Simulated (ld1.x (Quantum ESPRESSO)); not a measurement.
# Niobium: generating and testing a PAW potential, part 2 of 2

Task: generate the file, and judge it by its errors in other configurations, its logarithmic derivatives, its ghosts and its cutoff.

ld1.x (Quantum ESPRESSO) 7.5; PBE, scalar-relativistic. Earlier steps stand in the parts before.

## 3. Configuration tests

Contents of Nb.test.in:

```
 &input
   title='Nb', zed=41., rel=1, dft='PBE', iswitch=2,
   config='[Kr] 4d4 5s1 5p0'
 /
 &test
   file_pseudo='Nb.UPF', nconf=8,
   configts(1)='4s2 4p6 4d4 5s1 5p0',
   configts(2)='4s2 4p6 4d4 5s0 5p0',
   configts(3)='4s2 4p6 4d3 5s0 5p0',
   configts(4)='4s2 4p6 4d2 5s0 5p0',
   configts(5)='4s2 4p6 4d3 5s1 5p1',
   configts(6)='4s2 4p6 4d4.5 5s0.5 5p0',
   configts(7)='4s2 4p6 4d3 5s1 5p0',
   configts(8)='4s2 4p6 4d4 5s0.5 5p0'
 /
```

Run with:

```console
ld1.x < Nb.test.in > Nb.test.out
```

Nb.test.out, the pseudopotential blocks:

```text
     ---------------------- Testing the pseudopotential ----------------------

     Nb
     scalar relativistic calculation

     atomic number is 41.00   valence charge is 13.00
     dft =SLA  PW   PBX  PBC   lsd =0 sic =0 latt =0  beta=0.20 tr2=1.0E-14
     mesh =1227 r(mesh) = 100.62774 xmin = -7.00 dx = 0.01250

     n l     nl             e AE (Ry)        e PS (Ry)    De AE-PS (Ry)
     1 0     4S   1( 2.00)       -4.29183       -4.29184        0.00001
     2 1     4P   1( 6.00)       -2.53723       -2.53725        0.00002
     3 2     4D   1( 4.00)       -0.22345       -0.22344       -0.00001
     2 0     5S   1( 1.00)       -0.29265       -0.29265        0.00000
     3 1     5P   1( 0.00)       -0.08164       -0.08164        0.00000

     eps = 5.4E-15  iter =  6

     Etot =   -7639.229153 Ry,   -3819.614576 Ha, -103937.007546 eV
     Etotps =  -333.522165 Ry,    -166.761083 Ha,   -4537.800231 eV

     Ekin =     162.603624 Ry,      81.301812 Ha,    2212.335003 eV
     Encl =    -351.574244 Ry,    -175.787122 Ha,   -4783.411275 eV
     Ehrt =      92.784897 Ry,      46.392449 Ha,    1262.402839 eV
     Ecxc =    -237.336442 Ry,    -118.668221 Ha,   -3229.126799 eV
     (Ecc =      -1.574301 Ry,      -0.787150 Ha,     -21.419451 eV)

     ---------------------- End of pseudopotential test ----------------------

     ---------------------- Testing the pseudopotential ----------------------

     Nb
     scalar relativistic calculation

     atomic number is 41.00   valence charge is 13.00
     dft =SLA  PW   PBX  PBC   lsd =0 sic =0 latt =0  beta=0.20 tr2=1.0E-14
     mesh =1227 r(mesh) = 100.62774 xmin = -7.00 dx = 0.01250

     n l     nl             e AE (Ry)        e PS (Ry)    De AE-PS (Ry)
     1 0     4S   1( 2.00)       -4.76327       -4.76364        0.00038
     2 1     4P   1( 6.00)       -3.01133       -3.01147        0.00015
     3 2     4D   1( 4.00)       -0.68415       -0.68391       -0.00024
     2 0     5S   1( 0.00)       -0.69244       -0.69244        0.00001
     3 1     5P   1( 0.00)       -0.42277       -0.42277       -0.00000

     eps = 2.5E-15  iter = 12

     Etot =   -7638.741336 Ry,   -3819.370668 Ha, -103930.370459 eV
     Etotps =  -333.034218 Ry,    -166.517109 Ha,   -4531.161372 eV
     dEtot_ae =       0.487817 Ry
     dEtot_ps =       0.487947 Ry,   Delta E=      -0.000130 Ry

     Ekin =     162.185029 Ry,      81.092515 Ha,    2206.639736 eV
     Encl =    -345.015589 Ry,    -172.507794 Ha,   -4694.176223 eV
     Ehrt =      86.886508 Ry,      43.443254 Ha,    1182.151161 eV
     Ecxc =    -237.090166 Ry,    -118.545083 Ha,   -3225.776045 eV
     (Ecc =      -1.574301 Ry,      -0.787150 Ha,     -21.419451 eV)

     ---------------------- End of pseudopotential test ----------------------

     ---------------------- Testing the pseudopotential ----------------------

     Nb
     scalar relativistic calculation

     atomic number is 41.00   valence charge is 13.00
     dft =SLA  PW   PBX  PBC   lsd =0 sic =0 latt =0  beta=0.20 tr2=1.0E-14
     mesh =1227 r(mesh) = 100.62774 xmin = -7.00 dx = 0.01250

     n l     nl             e AE (Ry)        e PS (Ry)    De AE-PS (Ry)
     1 0     4S   1( 2.00)       -5.57804       -5.57870        0.00066
     2 1     4P   1( 6.00)       -3.81260       -3.81312        0.00052
     3 2     4D   1( 3.00)       -1.40379       -1.40357       -0.00023
     2 0     5S   1( 0.00)       -1.24362       -1.24348       -0.00015
     3 1     5P   1( 0.00)       -0.89815       -0.89822        0.00007

     eps = 8.6E-15  iter = 14

     Etot =   -7637.709395 Ry,   -3818.854697 Ha, -103916.330190 eV
     Etotps =  -332.002657 Ry,    -166.001328 Ha,   -4517.126264 eV
     dEtot_ae =       1.519758 Ry
     dEtot_ps =       1.519509 Ry,   Delta E=       0.000249 Ry

     Ekin =     161.011690 Ry,      80.505845 Ha,    2190.675639 eV
     Encl =    -334.325748 Ry,    -167.162874 Ha,   -4548.733536 eV
     Ehrt =      77.736418 Ry,      38.868209 Ha,    1057.657851 eV
     Ecxc =    -236.425016 Ry,    -118.212508 Ha,   -3216.726218 eV
     (Ecc =      -1.574301 Ry,      -0.787150 Ha,     -21.419451 eV)

     ---------------------- End of pseudopotential test ----------------------

     ---------------------- Testing the pseudopotential ----------------------

     Nb
     scalar relativistic calculation

     atomic number is 41.00   valence charge is 13.00
     dft =SLA  PW   PBX  PBC   lsd =0 sic =0 latt =0  beta=0.20 tr2=1.0E-14
     mesh =1227 r(mesh) = 100.62774 xmin = -7.00 dx = 0.01250

     n l     nl             e AE (Ry)        e PS (Ry)    De AE-PS (Ry)
     1 0     4S   1( 2.00)       -6.53694       -6.53921        0.00227
     2 1     4P   1( 6.00)       -4.75007       -4.75247        0.00239
     3 2     4D   1( 2.00)       -2.24874       -2.24956        0.00081
     2 0     5S   1( 0.00)       -1.87832       -1.87918        0.00086
     3 1     5P   1( 0.00)       -1.46106       -1.46302        0.00196

     eps = 5.7E-15  iter = 22

     Etot =   -7635.892190 Ry,   -3817.946095 Ha, -103891.605858 eV
     Etotps =  -330.185181 Ry,    -165.092591 Ha,   -4492.398250 eV
     dEtot_ae =       3.336963 Ry
     dEtot_ps =       3.336984 Ry,   Delta E=      -0.000022 Ry

     Ekin =     158.720753 Ry,      79.360377 Ha,    2159.505858 eV
     Encl =    -321.161421 Ry,    -160.580710 Ha,   -4369.623731 eV
     Ehrt =      67.819803 Ry,      33.909901 Ha,     922.735423 eV
     Ecxc =    -235.564316 Ry,    -117.782158 Ha,   -3205.015800 eV
     (Ecc =      -1.574301 Ry,      -0.787150 Ha,     -21.419451 eV)

     ---------------------- End of pseudopotential test ----------------------

     ---------------------- Testing the pseudopotential ----------------------

     Nb
     scalar relativistic calculation

     atomic number is 41.00   valence charge is 13.00
     dft =SLA  PW   PBX  PBC   lsd =0 sic =0 latt =0  beta=0.20 tr2=1.0E-14
     mesh =1227 r(mesh) = 100.62774 xmin = -7.00 dx = 0.01250

     n l     nl             e AE (Ry)        e PS (Ry)    De AE-PS (Ry)
     1 0     4S   1( 2.00)       -4.56664       -4.56646       -0.00018
     2 1     4P   1( 6.00)       -2.80161       -2.80159       -0.00002
     3 2     4D   1( 3.00)       -0.42590       -0.42613        0.00023
     2 0     5S   1( 1.00)       -0.40176       -0.40153       -0.00023
     3 1     5P   1( 1.00)       -0.15257       -0.15254       -0.00003

     eps = 5.8E-15  iter = 18

     Etot =   -7639.024018 Ry,   -3819.512009 Ha, -103934.216552 eV
     Etotps =  -333.317116 Ry,    -166.658558 Ha,   -4535.010399 eV
     dEtot_ae =       0.205134 Ry
     dEtot_ps =       0.205049 Ry,   Delta E=       0.000085 Ry

     Ekin =     162.435401 Ry,      81.217701 Ha,    2210.046223 eV
     Encl =    -348.426853 Ry,    -174.213427 Ha,   -4740.588844 eV
     Ehrt =      89.692803 Ry,      44.846402 Ha,    1220.332756 eV
     Ecxc =    -237.018468 Ry,    -118.509234 Ha,   -3224.800535 eV
     (Ecc =      -1.574301 Ry,      -0.787150 Ha,     -21.419451 eV)

     ---------------------- End of pseudopotential test ----------------------

     ---------------------- Testing the pseudopotential ----------------------

     Nb
     scalar relativistic calculation

     atomic number is 41.00   valence charge is 13.00
     dft =SLA  PW   PBX  PBC   lsd =0 sic =0 latt =0  beta=0.20 tr2=1.0E-14
     mesh =1227 r(mesh) = 100.62774 xmin = -7.00 dx = 0.01250

     n l     nl             e AE (Ry)        e PS (Ry)    De AE-PS (Ry)
     1 0     4S   1( 2.00)       -4.21954       -4.21992        0.00038
     2 1     4P   1( 6.00)       -2.46890       -2.46914        0.00024
     3 2     4D   1( 4.50)       -0.17735       -0.17740        0.00005
     2 0     5S   1( 0.50)       -0.27163       -0.27173        0.00010
     3 1     5P   1( 0.00)       -0.07193       -0.07196        0.00003

     eps = 4.4E-15  iter = 12

     Etot =   -7639.188137 Ry,   -3819.594068 Ha, -103936.449497 eV
     Etotps =  -333.481056 Ry,    -166.740528 Ha,   -4537.240908 eV
     dEtot_ae =       0.041016 Ry
     dEtot_ps =       0.041109 Ry,   Delta E=      -0.000094 Ry

     Ekin =     162.560699 Ry,      81.280350 Ha,    2211.750985 eV
     Encl =    -352.192602 Ry,    -176.096301 Ha,   -4791.824462 eV
     Ehrt =      93.581083 Ry,      46.790542 Ha,    1273.235502 eV
     Ecxc =    -237.430236 Ry,    -118.715118 Ha,   -3230.402933 eV
     (Ecc =      -1.574301 Ry,      -0.787150 Ha,     -21.419451 eV)

     ---------------------- End of pseudopotential test ----------------------

     ---------------------- Testing the pseudopotential ----------------------

     Nb
     scalar relativistic calculation

     atomic number is 41.00   valence charge is 13.00
     dft =SLA  PW   PBX  PBC   lsd =0 sic =0 latt =0  beta=0.20 tr2=1.0E-14
     mesh =1227 r(mesh) = 100.62774 xmin = -7.00 dx = 0.01250

     n l     nl             e AE (Ry)        e PS (Ry)    De AE-PS (Ry)
     1 0     4S   1( 2.00)       -4.98381       -4.98359       -0.00022
     2 1     4P   1( 6.00)       -3.21962       -3.21954       -0.00008
     3 2     4D   1( 3.00)       -0.83799       -0.83809        0.00010
     2 0     5S   1( 1.00)       -0.77168       -0.77136       -0.00032
     3 1     5P   1( 0.00)       -0.47853       -0.47841       -0.00012

     eps = 3.7E-15  iter = 14

     Etot =   -7638.713366 Ry,   -3819.356683 Ha, -103929.989915 eV
     Etotps =  -333.006472 Ry,    -166.503236 Ha,   -4530.783863 eV
     dEtot_ae =       0.515786 Ry
     dEtot_ps =       0.515694 Ry,   Delta E=       0.000093 Ry

     Ekin =     162.085863 Ry,      81.042931 Ha,    2205.290511 eV
     Encl =    -342.828726 Ry,    -171.414363 Ha,   -4664.422442 eV
     Ehrt =      84.515317 Ry,      42.257658 Ha,    1149.889461 eV
     Ecxc =    -236.778925 Ry,    -118.389463 Ha,   -3221.541393 eV
     (Ecc =      -1.574301 Ry,      -0.787150 Ha,     -21.419451 eV)

     ---------------------- End of pseudopotential test ----------------------

     ---------------------- Testing the pseudopotential ----------------------

     Nb
     scalar relativistic calculation

     atomic number is 41.00   valence charge is 13.00
     dft =SLA  PW   PBX  PBC   lsd =0 sic =0 latt =0  beta=0.20 tr2=1.0E-14
     mesh =1227 r(mesh) = 100.62774 xmin = -7.00 dx = 0.01250

     n l     nl             e AE (Ry)        e PS (Ry)    De AE-PS (Ry)
     1 0     4S   1( 2.00)       -4.51500       -4.51521        0.00021
     2 1     4P   1( 6.00)       -2.76193       -2.76206        0.00013
     3 2     4D   1( 4.00)       -0.44328       -0.44319       -0.00009
     2 0     5S   1( 0.50)       -0.48563       -0.48567        0.00003
     3 1     5P   1( 0.00)       -0.24426       -0.24428        0.00001

     eps = 9.5E-15  iter = 12

     Etot =   -7639.035245 Ry,   -3819.517623 Ha, -103934.369304 eV
     Etotps =  -333.328200 Ry,    -166.664100 Ha,   -4535.161204 eV
     dEtot_ae =       0.193907 Ry
     dEtot_ps =       0.193965 Ry,   Delta E=      -0.000058 Ry

     Ekin =     162.442516 Ry,      81.221258 Ha,    2210.143019 eV
     Encl =    -348.483720 Ry,    -174.241860 Ha,   -4741.362548 eV
     Ehrt =      89.930369 Ry,      44.965184 Ha,    1223.564997 eV
     Ecxc =    -237.217365 Ry,    -118.608683 Ha,   -3227.506673 eV
     (Ecc =      -1.574301 Ry,      -0.787150 Ha,     -21.419451 eV)

     ---------------------- End of pseudopotential test ----------------------
```

Energies count from the reference configuration 4s2 4p6 4d4 5s1 5p0; the error is all-electron less pseudo.

```tsv
valence configuration	charge	ΔE all-electron (eV)	error AE − PS (meV)
4s2 4p6 4d4 5s0 5p0	+1	6.637	-1.8
4s2 4p6 4d3 5s0 5p0	+2	20.677	+3.4
4s2 4p6 4d2 5s0 5p0	+3	45.402	-0.3
4s2 4p6 4d3 5s1 5p1	0	2.791	+1.2
4s2 4p6 4d4.5 5s0.5 5p0	0	0.558	-1.3
4s2 4p6 4d3 5s1 5p0	+1	7.018	+1.3
4s2 4p6 4d4 5s0.5 5p0	+0.5	2.638	-0.8
```

## 4. Logarithmic derivatives

Taken from the files of the generation run. The phase is arctan(r·u′/u) with u = r·R, unwrapped, with energies in Ry. A pole is an energy at which the radial function vanishes at the test radius. The pseudo phase is shifted by a multiple of π to meet the all-electron one at the reference energy. Levels narrower than the energy grid can be missing from the poles. Left out: s, where the overlap operator is not positive , so their phases aren't trusted. The last column is the largest difference on the grid between −1 and +1 Ry.

```tsv
channel	radius (bohr)	reference (Ry)	poles AE	poles PS	window around the reference with phases within 0.05 rad (Ry)	largest difference near zero (rad)
p	3.13	-0.08	-2.50, 2.27	-2.50, 2.27	below 4.7	0.000
d	3.13	-0.22	0.08, 4.07	0.08, 3.90	below 5.0	0.002
```

Phases (rad) along the scan:

| E (Ry) | d AE | d PS | p AE | p PS |
| --- | --- | --- | --- | --- |
| -6.00 | 1.440 | 1.440 | 1.435 | 1.435 |
| -5.48 | 1.434 | 1.434 | 1.427 | 1.427 |
| -4.96 | 1.427 | 1.427 | 1.419 | 1.419 |
| -4.44 | 1.419 | 1.418 | 1.409 | 1.409 |
| -3.92 | 1.409 | 1.408 | 1.395 | 1.395 |
| -3.40 | 1.397 | 1.396 | 1.376 | 1.376 |
| -2.88 | 1.381 | 1.380 | 1.335 | 1.335 |
| -2.36 | 1.360 | 1.359 | -1.728 | -1.728 |
| -1.84 | 1.329 | 1.327 | -1.804 | -1.804 |
| -1.32 | 1.275 | 1.274 | -1.861 | -1.861 |
| -0.80 | 1.137 | 1.136 | -1.954 | -1.954 |
| -0.28 | -0.558 | -0.558 | -2.169 | -2.169 |
| 0.24 | -1.667 | -1.669 | -2.981 | -2.981 |
| 0.76 | -1.861 | -1.862 | -4.191 | -4.191 |
| 1.28 | -2.159 | -2.161 | -4.521 | -4.521 |
| 1.80 | -3.299 | -3.299 | -4.646 | -4.646 |
| 2.32 | -4.289 | -4.293 | -4.719 | -4.718 |
| 2.84 | -4.530 | -4.537 | -4.775 | -4.774 |
| 3.36 | -4.632 | -4.642 | -4.832 | -4.830 |
| 3.88 | -4.694 | -4.710 | -4.909 | -4.903 |
| 4.40 | -4.742 | -4.767 | -5.054 | -5.034 |
| 4.92 | -4.787 | -4.834 | -5.536 | -5.423 |

## 5. Cutoff and ghost test in a Bessel basis

A separate test, outside the generator: the pseudo-atom's Hamiltonian at the reference potential is diagonalised in spherical Bessel functions j_l(qr) that vanish at 20 bohr, with q² up to the cutoff.

No cutoffs are read. The overlap operator is not positive in s (lowest eigenvalue -0.415), so the test is not defined there. The ghost test is not conclusive.

## 6. Results

This closing draws on all 2 parts.

```
                                                quantity                              value
                                                 cutoffs                     not determined
                                            bound ghosts                     not determined
                            largest test error (AE − PS)  +3.4 meV, for 4s2 4p6 4d3 5s0 5p0
largest phase difference near zero energy, channels read                          0.002 rad
         lowest eigenvalue of the overlap (Bessel basis)                         -0.415 (s)
```

The overlap operator is not positive definite in s, so a plane-wave run would break down once the basis is large enough. By total energies transferability is very good: the largest error is 3.4 meV on 20.7 eV, for 4s2 4p6 4d3 5s0 5p0. No cutoffs are read. Ghosts could not be judged. Near zero energy the phases of the channels with partial waves that could be evaluated agree within 0.002 rad. These are tests on the free atom; a crystal test is still owed.

Cost: the run behind this took 2.3 s of wall time on one thread of Arm Neoverse V1. The machine was shared with other jobs, which can slow a run.
